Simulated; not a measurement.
# BeGaN: a trial structure relaxed, part 2 of 4

The task: take a trial cell of BeGaN to zero force and stress.

DFT PBE, scalar-relativistic, plane waves, PAW.

**4. Rough relaxation on the coarse mesh**

Contents of input.yaml:

```yaml
crystal:
  lattice:
    - [2.9830174, 0.0, 0.0]
    - [0.0, 2.9830174, 0.0]
    - [0.0, 0.0, 7.10404231]
  atoms:
    - { symbol: Be, position: [0.5, 0.0, 0.17918] }
    - { symbol: Be, position: [0.0, 0.5, 0.82082] }
    - { symbol: Ga, position: [0.0, 0.5, 0.38385999] }
    - { symbol: Ga, position: [0.5, 0.0, 0.61614001] }
    - { symbol: "N", position: [0.0, 0.0, 0.5] }
    - { symbol: "N", position: [0.5, 0.5, 0.5] }
basis:
  ecutwfc: 420
kpoints:
  mp_grid: { grid: [6, 6, 4] }
hamiltonian:
  xc: pbe
scf:
  occupations: { method: gaussian, width: 0.1 }
  lower_state_search: "off"
output:
  forces: true
  stress: true
  eigenvalues: true
relax:
  adjacent_minimum: "off"
  f_tol: 0.04
  max_steps: 70
  cell: { stress_tol: 0.4 }
```

Started as:

```sh
> dft run input.yaml --threads 1 --pin off --max-ram 2048MiB --backend cpu --events-out ev --progress --plain --runs-dir out
```

Output:

```text
Warning: RAYON_NUM_THREADS=1 ignored (pool sized by the plan → 1); use --threads N
Engine: dft, x86_64-unknown-linux-gnu
Pseudopotentials: kind: paw
Pseudopotential: Be, paw, valence charge 2, recommended cutoff 420 eV (normal), Be.paw
Pseudopotential: Ga, paw, valence charge 13, recommended cutoff 420 eV (normal), Ga.paw
Pseudopotential: N, paw, valence charge 5, recommended cutoff 420 eV (normal), N.paw
Functional definition: PBE
  parameter kappa = 0.804
  parameter beta = 0.06672455060314922
  exchange = pbe_x(kappa = kappa, mu = beta*pi^2/3)
  correlation = pbe_c(beta = beta)
Crystal: 6 atoms, lattice volume = 63.215 Å³
Basis set: ecut = 420 eV, 1203 PW (Γ), exchange–correlation on 40×40×96 points (8 copies of the dense FFT grid, shifted against one another)
Bands: 26, of which v1, the nominal top of the filled ones, is band 20 counted from 1 (19 counted from 0)
Symmetry: 16 space group operations
Space group: P4/nmm (ITA 129), of the structure as read, at distance tolerance 4.0e-5 Å
k-points: 30 of 144
Non-local potential: Be, projectors of the file, l = 0: 2, l = 1: 2, l = 2: 1
Non-local potential: Ga, projectors of the file, l = 0: 2, l = 1: 2, l = 2: 3, l = 3: 1
Non-local potential: N, projectors of the file, l = 0: 2, l = 1: 2, l = 2: 1
PAW form: soft (Blöchl's): semilocal exchange-correlation on the pseudo side does not see the compensation charge
PAW one-centre angular grid: Be, 110 points (default); XC on 64 Gauss nodes
PAW one-centre angular grid: Ga, 590 points (default); XC on 64 Gauss nodes
PAW one-centre angular grid: N, 110 points (default); XC on 64 Gauss nodes
Initial density: superposition of atomic densities (neutral atoms: chi_scale 0, normalization atom), corrected by the library's trained network
Initial wavefunctions: pseudopotential atomic-orbital guess
Functional: x = pbe(κ = 0.804, μ = 0.2195149727645171), c = pbe(β = 0.06672455060314922)
SCF iter   1: F=—  HF=-8502.571895 eV  |F-HF|=—  |Δ(HF+E_count)|=         —  Δρ=7.87e-3  dr2=6.30e-2  ethr=1.77e-3  ⟨swp⟩=5.7  Hψ=3929  notcnv=0  defer=2
preconditioner: auto → Kerker (q_TF=auto, 2.528 Å⁻¹)  [metal: Δε(μ)=0.032 eV  Ē_g=14.417 eV  σ=0.100 eV  W_gap=0.18  n_scr=16 (ndim 8)  ℏωp=29.5 eV  f_vac=0.000  D(μ)=3.63/eV (n_scr^D=38)]
SCF iter   2: F=—  HF=-8502.566705 eV  |F-HF|=—  |Δ(HF+E_count)|=   5.19e-3  Δρ=3.36e-3  dr2=2.01e-2  ethr=1.57e-4  ⟨swp⟩=2.5  Hψ=1594  notcnv=0  defer=7
SCF iter   3: F=—  HF=-8502.565624 eV  |F-HF|=—  |Δ(HF+E_count)|=   1.08e-3  Δρ=2.02e-3  dr2=6.78e-3  ethr=5.01e-5  ⟨swp⟩=2.1  Hψ=1126  notcnv=0  defer=7
SCF iter   4: F=—  HF=-8502.564604 eV  |F-HF|=—  |Δ(HF+E_count)|=   1.02e-3  Δρ=5.89e-4  dr2=2.48e-4  ethr=1.70e-5  ⟨swp⟩=2.3  Hψ=1356  notcnv=0  defer=7
SCF iter   5: F=—  HF=-8502.564650 eV  |F-HF|=—  |Δ(HF+E_count)|=   4.54e-5  Δρ=1.41e-4  dr2=4.64e-5  ethr=6.21e-7  ⟨swp⟩=2.1  Hψ=1282  notcnv=0  defer=7
SCF iter   6: F=—  HF=-8502.564619 eV  |F-HF|=—  |Δ(HF+E_count)|=   3.13e-5  Δρ=4.24e-5  dr2=8.16e-7  ethr=1.16e-7  ⟨swp⟩=1.3  Hψ=768  notcnv=0  defer=8
SCF iter   7: F=—  HF=-8502.564619 eV  |F-HF|=—  |Δ(HF+E_count)|=   3.77e-7  Δρ=1.43e-5  dr2=1.17e-7  ethr=2.50e-10  ⟨swp⟩=8.8  Hψ=4016  notcnv=0
SCF iter   8: F=-8502.564619 eV  HF=-8502.564619 eV  |F-HF|=2.02e-9  |Δ(HF+E_count)|=   2.39e-8  Δρ=3.67e-6  dr2=8.35e-9  ethr=2.50e-10  ⟨swp⟩=4.1  Hψ=2566  notcnv=0
SCF 1 converged in 8 iterations: F = -8502.564619 eV  dr2 = 8.35e-9
relax step   1: F+E_penalty+E_count = -8502.56461898 eV  Δ(F+E_penalty+E_count) = +0.000e0 eV  max|allowed force component| = 1.305e1 eV/Å  Δτ_max = 0.0000 Å  P = +105.085 GPa  Ω = 63.215 Å³  (8 SCF iters, dr2 threshold 1.00e-7 eV, accepted)
Crystal: 6 atoms, lattice volume = 70.268 Å³
Basis set: ecut = 420 eV, 1385 PW (Γ), exchange–correlation on 40×40×96 points (8 copies of the dense FFT grid, shifted against one another)
Initial density: handed on by an earlier stage of this run
Initial wavefunctions: those handed on with the density
SCF iter   1: F=—  HF=-8507.995254 eV  |F-HF|=—  |Δ(HF+E_count)|=         —  Δρ=4.59e-2  dr2=2.45e0  ethr=3.10e-3  ⟨swp⟩=6.4  Hψ=3949  notcnv=0  defer=2
preconditioner: auto → Kerker (q_TF=auto, 2.484 Å⁻¹)  [metal: Δε(μ)=0.075 eV  Ē_g=13.775 eV  σ=0.100 eV  W_gap=0.40  n_scr=16 (ndim 8)  ℏωp=28.0 eV  f_vac=0.000  D(μ)=2.56/eV (n_scr^D=16)]
SCF iter   2: F=—  HF=-8507.731716 eV  |F-HF|=—  |Δ(HF+E_count)|=   2.64e-1  Δρ=2.42e-2  dr2=8.31e-1  ethr=3.10e-3  ⟨swp⟩=2.0  Hψ=1108  notcnv=0  defer=13
SCF iter   3: F=—  HF=-8507.680298 eV  |F-HF|=—  |Δ(HF+E_count)|=   5.14e-2  Δρ=1.36e-2  dr2=2.07e-1  ethr=2.08e-3  ⟨swp⟩=2.3  Hψ=1112  notcnv=0  defer=22
SCF iter   4: F=—  HF=-8507.661920 eV  |F-HF|=—  |Δ(HF+E_count)|=   1.84e-2  Δρ=3.43e-3  dr2=1.14e-2  ethr=5.18e-4  ⟨swp⟩=1.6  Hψ=1056  notcnv=0  defer=25
SCF iter   5: F=—  HF=-8507.661643 eV  |F-HF|=—  |Δ(HF+E_count)|=   2.77e-4  Δρ=2.21e-3  dr2=7.44e-3  ethr=2.86e-5  ⟨swp⟩=2.0  Hψ=1291  notcnv=0  defer=25
SCF iter   6: F=—  HF=-8507.661049 eV  |F-HF|=—  |Δ(HF+E_count)|=   5.94e-4  Δρ=1.41e-3  dr2=3.25e-3  ethr=1.86e-5  ⟨swp⟩=1.0  Hψ=751  notcnv=0  defer=25
SCF iter   7: F=—  HF=-8507.660792 eV  |F-HF|=—  |Δ(HF+E_count)|=   2.57e-4  Δρ=4.05e-4  dr2=2.74e-4  ethr=8.13e-6  ⟨swp⟩=1.0  Hψ=751  notcnv=0  defer=25
SCF iter   8: F=—  HF=-8507.660972 eV  |F-HF|=—  |Δ(HF+E_count)|=   1.80e-4  Δρ=4.05e-5  dr2=2.51e-6  ethr=6.84e-7  ⟨swp⟩=1.8  Hψ=844  notcnv=0  defer=25
SCF iter   9: F=-8507.660973 eV  HF=-8507.660973 eV  |F-HF|=1.01e-7  |Δ(HF+E_count)|=   1.10e-6  Δρ=1.15e-5  dr2=1.39e-7  ethr=1.50e-9  ⟨swp⟩=9.5  Hψ=4096  notcnv=0
SCF 2 converged in 9 iterations: F = -8507.660973 eV  dr2 = 1.39e-7
relax step   2: F+E_penalty+E_count = -8507.66097269 eV  Δ(F+E_penalty+E_count) = -5.096e0 eV  max|allowed force component| = 7.461e0 eV/Å  Δτ_max = 0.0832 Å  P = +54.233 GPa  Ω = 70.268 Å³  energy of the carried Pulay correction = -1.556e-2 eV  (9 SCF iters, dr2 threshold 6.00e-7 eV, accepted)
Crystal: 6 atoms, lattice volume = 76.182 Å³
Basis set: ecut = 420 eV, 1471 PW (Γ), exchange–correlation on 40×40×96 points (8 copies of the dense FFT grid, shifted against one another)
SCF iter   1: F=—  HF=-8511.314319 eV  |F-HF|=—  |Δ(HF+E_count)|=         —  Δρ=5.26e-2  dr2=4.44e0  ethr=3.10e-3  ⟨swp⟩=7.0  Hψ=4117  notcnv=0
preconditioner: auto → Kerker (q_TF=auto, 2.451 Å⁻¹)  [metal: Δε(μ)=0.031 eV  Ē_g=13.095 eV  σ=0.100 eV  W_gap=0.17  n_scr=16 (ndim 8)  ℏωp=26.9 eV  f_vac=0.000  D(μ)=4.20/eV (n_scr^D=38)]
SCF iter   2: F=—  HF=-8511.004300 eV  |F-HF|=—  |Δ(HF+E_count)|=   3.10e-1  Δρ=2.49e-2  dr2=1.12e0  ethr=3.10e-3  ⟨swp⟩=2.0  Hψ=1101  notcnv=0  defer=9
SCF iter   3: F=—  HF=-8510.891701 eV  |F-HF|=—  |Δ(HF+E_count)|=   1.13e-1  Δρ=6.05e-3  dr2=1.61e-1  ethr=2.80e-3  ⟨swp⟩=2.1  Hψ=911  notcnv=0  defer=14
SCF iter   4: F=—  HF=-8510.887381 eV  |F-HF|=—  |Δ(HF+E_count)|=   4.32e-3  Δρ=3.78e-3  dr2=8.35e-3  ethr=4.03e-4  ⟨swp⟩=2.2  Hψ=1497  notcnv=0  defer=34
SCF iter   5: F=—  HF=-8510.884906 eV  |F-HF|=—  |Δ(HF+E_count)|=   2.47e-3  Δρ=1.47e-3  dr2=1.36e-3  ethr=2.09e-5  ⟨swp⟩=2.0  Hψ=1359  notcnv=0  defer=36
SCF iter   6: F=—  HF=-8510.883977 eV  |F-HF|=—  |Δ(HF+E_count)|=   9.29e-4  Δρ=1.31e-3  dr2=2.83e-3  ethr=3.40e-6  ⟨swp⟩=2.0  Hψ=1359  notcnv=0  defer=36
SCF iter   7: F=—  HF=-8510.883800 eV  |F-HF|=—  |Δ(HF+E_count)|=   1.77e-4  Δρ=5.10e-4  dr2=2.99e-4  ethr=3.40e-6  ⟨swp⟩=2.1  Hψ=967  notcnv=0  defer=36
SCF iter   8: F=—  HF=-8510.883702 eV  |F-HF|=—  |Δ(HF+E_count)|=   9.83e-5  Δρ=1.72e-4  dr2=3.17e-5  ethr=7.48e-7  ⟨swp⟩=1.0  Hψ=742  notcnv=0  defer=36
SCF iter   9: F=—  HF=-8510.883700 eV  |F-HF|=—  |Δ(HF+E_count)|=   1.89e-6  Δρ=3.98e-5  dr2=1.78e-6  ethr=7.92e-8  ⟨swp⟩=2.0  Hψ=939  notcnv=0  defer=36
SCF iter  10: F=-8510.883700 eV  HF=-8510.883700 eV  |F-HF|=4.10e-7  |Δ(HF+E_count)|=   3.59e-8  Δρ=1.89e-5  dr2=4.51e-7  ethr=1.50e-9  ⟨swp⟩=9.0  Hψ=3770  notcnv=0
SCF 3 converged in 10 iterations: F = -8510.883700 eV  dr2 = 4.51e-7
relax step   3: F+E_penalty+E_count = -8510.88369977 eV  Δ(F+E_penalty+E_count) = -3.223e0 eV  max|allowed force component| = 3.426e0 eV/Å  Δτ_max = 0.1949 Å  P = +19.223 GPa  Ω = 76.182 Å³  energy of the carried Pulay correction = -2.740e-2 eV  (10 SCF iters, dr2 threshold 6.00e-7 eV, accepted)
[... from here on, the SCF cycles and remarks between the steps are left out ...]
relax step   4: F+E_penalty+E_count = -8512.17059797 eV  Δ(F+E_penalty+E_count) = -1.287e0 eV  max|allowed force component| = 1.743e0 eV/Å  Δτ_max = 0.1953 Å  P = +5.720 GPa  Ω = 77.544 Å³  energy of the carried Pulay correction = -2.998e-2 eV  (10 SCF iters, dr2 threshold 6.00e-7 eV, accepted)
relax step   5: F+E_penalty+E_count = -8513.11466245 eV  Δ(F+E_penalty+E_count) = -9.441e-1 eV  max|allowed force component| = 1.514e0 eV/Å  Δτ_max = 0.1950 Å  P = -0.181 GPa  Ω = 76.145 Å³  energy of the carried Pulay correction = -2.733e-2 eV  (9 SCF iters, dr2 threshold 6.00e-7 eV, accepted)
relax step   6: F+E_penalty+E_count = -8513.83874584 eV  Δ(F+E_penalty+E_count) = -7.241e-1 eV  max|allowed force component| = 9.806e-1 eV/Å  Δτ_max = 0.1919 Å  P = -0.611 GPa  Ω = 73.606 Å³  energy of the carried Pulay correction = -2.236e-2 eV  (8 SCF iters, dr2 threshold 6.00e-7 eV, accepted)
relax step   7: F+E_penalty+E_count = -8514.04837657 eV  Δ(F+E_penalty+E_count) = -2.096e-1 eV  max|allowed force component| = 2.611e-1 eV/Å  Δτ_max = 0.1613 Å  P = +0.128 GPa  Ω = 74.350 Å³  energy of the carried Pulay correction = -2.384e-2 eV  (6 SCF iters, dr2 threshold 6.00e-7 eV, accepted)
relax step   8: F+E_penalty+E_count = -8514.07566111 eV  Δ(F+E_penalty+E_count) = -2.728e-2 eV  max|allowed force component| = 1.512e-1 eV/Å  Δτ_max = 0.0691 Å  P = +0.661 GPa  Ω = 75.850 Å³  energy of the carried Pulay correction = -2.676e-2 eV  (8 SCF iters, dr2 threshold 6.00e-7 eV, accepted)
relax step   9: F+E_penalty+E_count = -8514.08436743 eV  Δ(F+E_penalty+E_count) = -8.706e-3 eV  max|allowed force component| = 8.927e-2 eV/Å  Δτ_max = 0.0459 Å  P = +0.448 GPa  Ω = 76.811 Å³  energy of the carried Pulay correction = -2.860e-2 eV  (7 SCF iters, dr2 threshold 6.00e-7 eV, accepted)
relax step  10: F+E_penalty+E_count = -8514.08461539 eV  Δ(F+E_penalty+E_count) = -2.480e-4 eV  max|allowed force component| = 1.135e-2 eV/Å  Δτ_max = 0.0157 Å  P = -0.193 GPa  Ω = 77.314 Å³  energy of the carried Pulay correction = -2.955e-2 eV  (7 SCF iters, dr2 threshold 6.00e-7 eV, accepted)
relax step  11: F+E_penalty+E_count = -8514.24570385 eV  Δ(F+E_penalty+E_count) = -1.611e-1 eV  max|allowed force component| = 3.164e-3 eV/Å  Δτ_max = 0.0000 Å  P = +2.166 GPa  Ω = 77.314 Å³  stress off target by 3.07e0 GPa  SCF on the basis re-selected at this cell (its energy is not comparable with the rows above)  (7 SCF iters)
relax step  12: F+E_penalty+E_count = -8514.26135643 eV  Δ(F+E_penalty+E_count) = -1.565e-2 eV  max|allowed force component| = 5.851e-2 eV/Å  Δτ_max = 0.0245 Å  P = +0.121 GPa  Ω = 79.385 Å³  energy of the carried Pulay correction = -3.928e-3 eV  (7 SCF iters, dr2 threshold 6.00e-7 eV, accepted)
relax step  13: F+E_penalty+E_count = -8514.26281232 eV  Δ(F+E_penalty+E_count) = -1.456e-3 eV  max|allowed force component| = 4.220e-2 eV/Å  Δτ_max = 0.0109 Å  P = +0.020 GPa  Ω = 79.678 Å³  energy of the carried Pulay correction = -4.512e-3 eV  (6 SCF iters, dr2 threshold 6.00e-7 eV, accepted)
relax step  14: F+E_penalty+E_count = -8514.26295083 eV  Δ(F+E_penalty+E_count) = -1.385e-4 eV  max|allowed force component| = 3.772e-2 eV/Å  Δτ_max = 0.0136 Å  P = -0.085 GPa  Ω = 80.138 Å³  energy of the carried Pulay correction = -5.480e-3 eV  (7 SCF iters, dr2 threshold 1.11e-7 eV, accepted)
iter 1 solved again at ethr=1.68e-6 eV; its pass at ethr=3.10e-3 eV (dr2=6.71e-4 eV) is discarded
SCF iter   1: F=—  HF=-8514.266934 eV  |F-HF|=—  |Δ(HF+E_count)|=         —  Δρ=5.17e-4  dr2=1.03e-5  ethr=1.68e-6  ⟨swp⟩=2.0  Hψ=5043  notcnv=0
preconditioner: auto → Kerker (q_TF=auto, 2.430 Å⁻¹)  [metal: Δε(μ)=0.021 eV  Ē_g=13.141 eV  σ=0.100 eV  W_gap=0.12  n_scr=16 (ndim 8)  ℏωp=26.2 eV  f_vac=0.000  D(μ)=1.65/eV (n_scr^D=8)]
SCF iter   2: F=—  HF=-8514.268256 eV  |F-HF|=—  |Δ(HF+E_count)|=   1.32e-3  Δρ=2.63e-4  dr2=2.39e-6  ethr=2.58e-8  ⟨swp⟩=2.9  Hψ=1439  notcnv=0
SCF iter   3: F=—  HF=-8514.268682 eV  |F-HF|=—  |Δ(HF+E_count)|=   4.26e-4  Δρ=3.98e-5  dr2=9.07e-8  ethr=5.99e-9  ⟨swp⟩=2.0  Hψ=1368  notcnv=0
SCF iter   4: F=—  HF=-8514.268691 eV  |F-HF|=—  |Δ(HF+E_count)|=   9.10e-6  Δρ=8.38e-6  dr2=4.29e-8  ethr=2.27e-10  ⟨swp⟩=2.0  Hψ=1376  notcnv=0
SCF iter   5: F=—  HF=-8514.268691 eV  |F-HF|=—  |Δ(HF+E_count)|=   6.42e-8  Δρ=2.53e-6  dr2=1.11e-8  ethr=1.07e-10  ⟨swp⟩=2.1  Hψ=1263  notcnv=0
SCF iter   6: F=-8514.268691 eV  HF=-8514.268691 eV  |F-HF|=1.47e-9  |Δ(HF+E_count)|=   6.30e-9  Δρ=7.62e-7  dr2=7.22e-10  ethr=9.60e-12  ⟨swp⟩=4.0  Hψ=2703  notcnv=0
SCF 15 converged in 6 iterations: F = -8514.268691 eV  dr2 = 7.22e-10
relax step  15: F+E_penalty+E_count = -8514.26869119 eV  Δ(F+E_penalty+E_count) = -5.740e-3 eV  max|allowed force component| = 3.761e-2 eV/Å  Δτ_max = 0.0000 Å  P = -0.073 GPa  Ω = 80.138 Å³  stress off target by 1.30e-1 GPa  SCF on the basis re-selected at this cell (its energy is not comparable with the rows above)  (6 SCF iters)
basis re-selected at this cell: Δ(F+E_penalty+E_count) = -5.740e-3 eV, ΔP = +0.012 GPa vs the last step (what re-selecting the basis moved, of the pressure what is left beyond the Pulay correction that the steps carried, after the strain that the cell walked since its last selection, with what the two solves' SCF thresholds leave and, on support functions, any second-order correction that the steps lacked; it is no measure of the basis error at this ecutwfc). This SCF's stress stands 1.30e-1 GPa from its target on what of the cell is left free (relax.cell.stress_tol is 4.00e-1 GPa) and its largest allowed force component is 3.76e-2 eV/Å (relax.f_tol is 4.00e-2 eV/Å): within both
SCF converged after 6 iterations
Free energy (F): -8514.268691 eV
Harris-Foulkes:  -8514.268691 eV  (|F-HF|=1.47e-9)
Internal energy: -8514.260446 eV  (E = F + TS)
E sigma→0 (E₀):  -8514.264569 eV
Entropy (-TS):   -0.008245 eV (-1.374 meV/atom)
Fermi energy:    6.980904 eV
--- Per-component energies (eV) ---
  E_band       = -121.750084
  E_kinetic    = 519.602471
  E_local      = -5981.683555  (includes V_loc(G=0)·N_el)
  E_nonlocal   = 957.734083
  E_hartree    = 2778.244469
  E_xc         = -290.691970
  E_vxc        = -301.319880  (∫ρ·V_xc dr)
  E_paw        = -4356.179394  (= ΣΔE_a)
  E_vpaw       = -872.571791  (= ΣTr[D̂ρ^β])
  E_aug_tail   = 0.000042  (compensation charges beyond the density's cutoff)
  E_ewald      = -2141.286592
  E_smearing   = -0.008245  (= −TS)
  E_closure    = -0.000000  (closes the sum)
  Σ components = -8514.268691   (vs F -8514.268691, Δ=0.00e0)
--- Forces (eV/Å), atoms counted from 1 ---
  atom   1  Be     0.00000000     0.00000000     0.02035487
  atom   2  Be     0.00000000     0.00000000    -0.02035487
  atom   3  Ga     0.00000000     0.00000000     0.03761436
  atom   4  Ga     0.00000000     0.00000000    -0.03761436
  atom   5  N      0.00000000     0.00000000     0.00000000
  atom   6  N      0.00000000     0.00000000    -0.00000000
  max |Σ_I F_I| component: 8.33e-17 eV/Å
--- Stress (GPa, compression-positive) ---
       -0.044975       0.000000       0.000000
        0.000000      -0.044975       0.000000
        0.000000       0.000000      -0.129899
  P = ⅓ Tr σ = -0.0733 GPa (-0.733 kbar)
--- Band table (eV; the first three rows and the last of 30) ---
  k-point 0: bands = ["-10.0187", "-8.2443", "-7.4378", "-7.4378", "-7.3634", "-7.3597", "-7.2256", "-7.2256", "-7.1967", "-7.1809", "-7.1097", "-3.6394", "-0.5203", "0.0302", "2.1006", "2.1006", "6.1896", "6.2600", "6.9887", "6.9887", "8.6744", "8.6744", "8.6886", "10.4863", "12.4959", "13.1539"]
  k-point 1: bands = ["-10.0171", "-8.2442", "-7.4372", "-7.4372", "-7.3646", "-7.3598", "-7.2263", "-7.2263", "-7.1938", "-7.1809", "-7.1097", "-3.6394", "-1.1198", "1.1122", "2.1085", "2.1085", "4.8011", "6.2534", "6.9679", "6.9679", "8.6025", "8.6025", "9.8835", "10.7347", "12.4120", "13.3052"]
  k-point 2: bands = ["-10.0156", "-8.2441", "-7.4367", "-7.4367", "-7.3658", "-7.3599", "-7.2270", "-7.2270", "-7.1909", "-7.1809", "-7.1098", "-3.6394", "-1.3968", "2.1161", "2.1161", "2.6541", "3.0020", "6.2466", "6.9459", "6.9459", "8.5374", "8.5374", "10.2258", "11.8188", "12.4240", "13.6309"]
  k-point 29: bands = ["-8.6109", "-8.6109", "-7.2905", "-7.2905", "-7.2278", "-7.2278", "-7.1997", "-7.1997", "-7.1908", "-7.1908", "-5.7205", "-5.7205", "-1.0780", "-1.0780", "2.9756", "2.9756", "4.7075", "4.7075", "5.5757", "5.5757", "8.2357", "8.2357", "8.6656", "8.6656", "11.1464", "11.1464"]
--- Relaxed structure (13 steps of the walk, 13 accepted, 2 SCFs on fresh bases) ---
  F+E_penalty+E_count = -8514.26869119 eV   max|allowed force component| = 3.761e-2 eV/Å   (the final SCF, on the basis selected at the relaxed cell)
  cell:  # Å, volume = 80.1382 Å³
    - [3.4937220052061684, 4.32658416156845e-34, 0.0]
    - [1.4421947205228168e-34, 3.4937220052061684, 0.0]
    - [0.0, 0.0, 6.5654248458439195]
  atoms:
    - { symbol: Be, position: [0.5, 1.311438947535664e-35, 0.013208361571954043] }
    - { symbol: Be, position: [3.013787581355997e-35, 0.5, 0.9867916384280456] }
    - { symbol: Ga, position: [-6.368044889476058e-35, 0.5, 0.3475947614824574] }
    - { symbol: Ga, position: [0.5, -1.5131987856180874e-36, 0.6524052385175423] }
    - { symbol: N, position: [1.2698259809311667e-34, -2.1689182593859058e-35, 0.5] }
    - { symbol: N, position: [0.5, 0.5, 0.5] }
```

Run time: 83 s. Hardware: 1 thread of AMD EPYC 7R43 (Zen 3), shared host; peak memory 0.42 GiB.

Relaxation path:

```
step  energy from step 1 (eV/cell)  largest force component (eV/Å)  pressure (GPa)  volume (Å³)
   1                        0.0000                         13.0535          105.09        63.21
   2                       -5.0964                          7.4609           54.23        70.27
   3                       -8.3191                          3.4261           19.22        76.18
   4                       -9.6060                          1.7435            5.72        77.54
   5                      -10.5500                          1.5145           -0.18        76.14
   6                      -11.2741                          0.9806           -0.61        73.61
   7                      -11.4838                          0.2611            0.13        74.35
   8                      -11.5110                          0.1512            0.66        75.85
   9                      -11.5197                          0.0893            0.45        76.81
  10                      -11.5200                          0.0114           -0.19        77.31
  11                      -11.6811                          0.0032            2.17        77.31
  12                      -11.6967                          0.0585            0.12        79.38
  13                      -11.6982                          0.0422            0.02        79.68
  14                      -11.6983                          0.0377           -0.09        80.14
  15                      -11.7041                          0.0376           -0.07        80.14
```

Step 1 is the start. Steps 11, 15 each repeat the geometry before them on a plane-wave basis chosen anew, so the energy can jump there without any move.

|  | before | after | change |
| --- | --- | --- | --- |
| a (Å) | 2.983 | 3.494 | +17.1 % |
| b (Å) | 2.983 | 3.494 | +17.1 % |
| c (Å) | 7.104 | 6.565 | -7.6 % |
| volume (Å³/atom) | 10.54 | 13.36 | +26.8 % |
| shortest distance (Å) | 1.705 | 2.013 | +18.1 % |
| space group (0.01 Å) | P4/nmm | P4/nmm | same |

Forces and stress were held to the start's 16 operations: a distortion of lower symmetry was not tested.

**5. Spin check on a coarse mesh**

Contents of input.yaml:

```yaml
crystal:
  lattice:
    - [3.4937220052, 0.0, 0.0]
    - [0.0, 3.4937220052, 0.0]
    - [0.0, 0.0, 6.5654248458]
  atoms:
    - { symbol: Be, position: [0.5, 0.0, 0.0132083616] }
    - { symbol: Be, position: [0.0, 0.5, 0.9867916384] }
    - { symbol: Ga, position: [0.0, 0.5, 0.3475947615] }
    - { symbol: Ga, position: [0.5, 0.0, 0.6524052385] }
    - { symbol: "N", position: [0.0, 0.0, 0.5], spin: 1.0 }
    - { symbol: "N", position: [0.5, 0.5, 0.5], spin: 1.0 }
basis:
  ecutwfc: 420
kpoints:
  mp_grid: { grid: [6, 6, 4] }
hamiltonian:
  xc: pbe
scf:
  occupations: { method: gaussian, width: 0.1 }
  lower_state_search: "off"
output:
  forces: true
  stress: true
  eigenvalues: true
  populations: true
magnetization:
  spin_polarized: true
```

Started as:

```sh
> dft run input.yaml --threads 1 --pin off --max-ram 2048MiB --backend cpu --events-out ev --progress --plain --runs-dir out
```

Output, shortened:

```text
[...]
SCF converged after 22 iterations
Magnetization: 0.0000 μB (20.0000 up, 20.0000 down)
Absolute magnetization: 0.0000 μB (∫|ρ↑−ρ↓|, with the PAW one-centre terms)
Spin contamination: 0.0000 ħ² per cell (⟨S²⟩ above its minimum at these occupations)
[...]
        0.000000       0.000000      -0.129828
  P = ⅓ Tr σ = -0.0733 GPa (-0.733 kbar)
--- Band table (eV; the first three rows and the last of 60) ---
[... band rows left out ...]
[...]
--- Löwdin populations: 6 sites ---
  site symbol       q [e]    m [muB]
     0     Be      0.9595    -0.0000
     1     Be      0.9595    -0.0000
     2     Ga     12.9615     0.0000
     3     Ga     12.9615     0.0000
     4      N      5.5613     0.0000
     5      N      5.5613     0.0000
  spilling = 0.025884 (of n_electrons = 40.000000)
```

Run time: 32 s. Hardware: 1 thread of AMD EPYC 7R43 (Zen 3), shared host; peak memory 0.44 GiB.

Per atom:

```csv
atom,Löwdin electrons
Be1,0.96
Be2,0.96
Ga3,12.96
Ga4,12.96
N5,5.56
N6,5.56
```

The Löwdin counts miss 1.04 of the 40 electrons, which the atomic orbitals do not span, so they are no charges.

The same cell is solved with trial moments on N. The largest site moment that stays is 0.00 μB and the cell's total 0.00 μB. The workflow keeps spin only above 0.25 μB on a site, so the next run goes without spin.

(Part 2 of 4 ends here.)
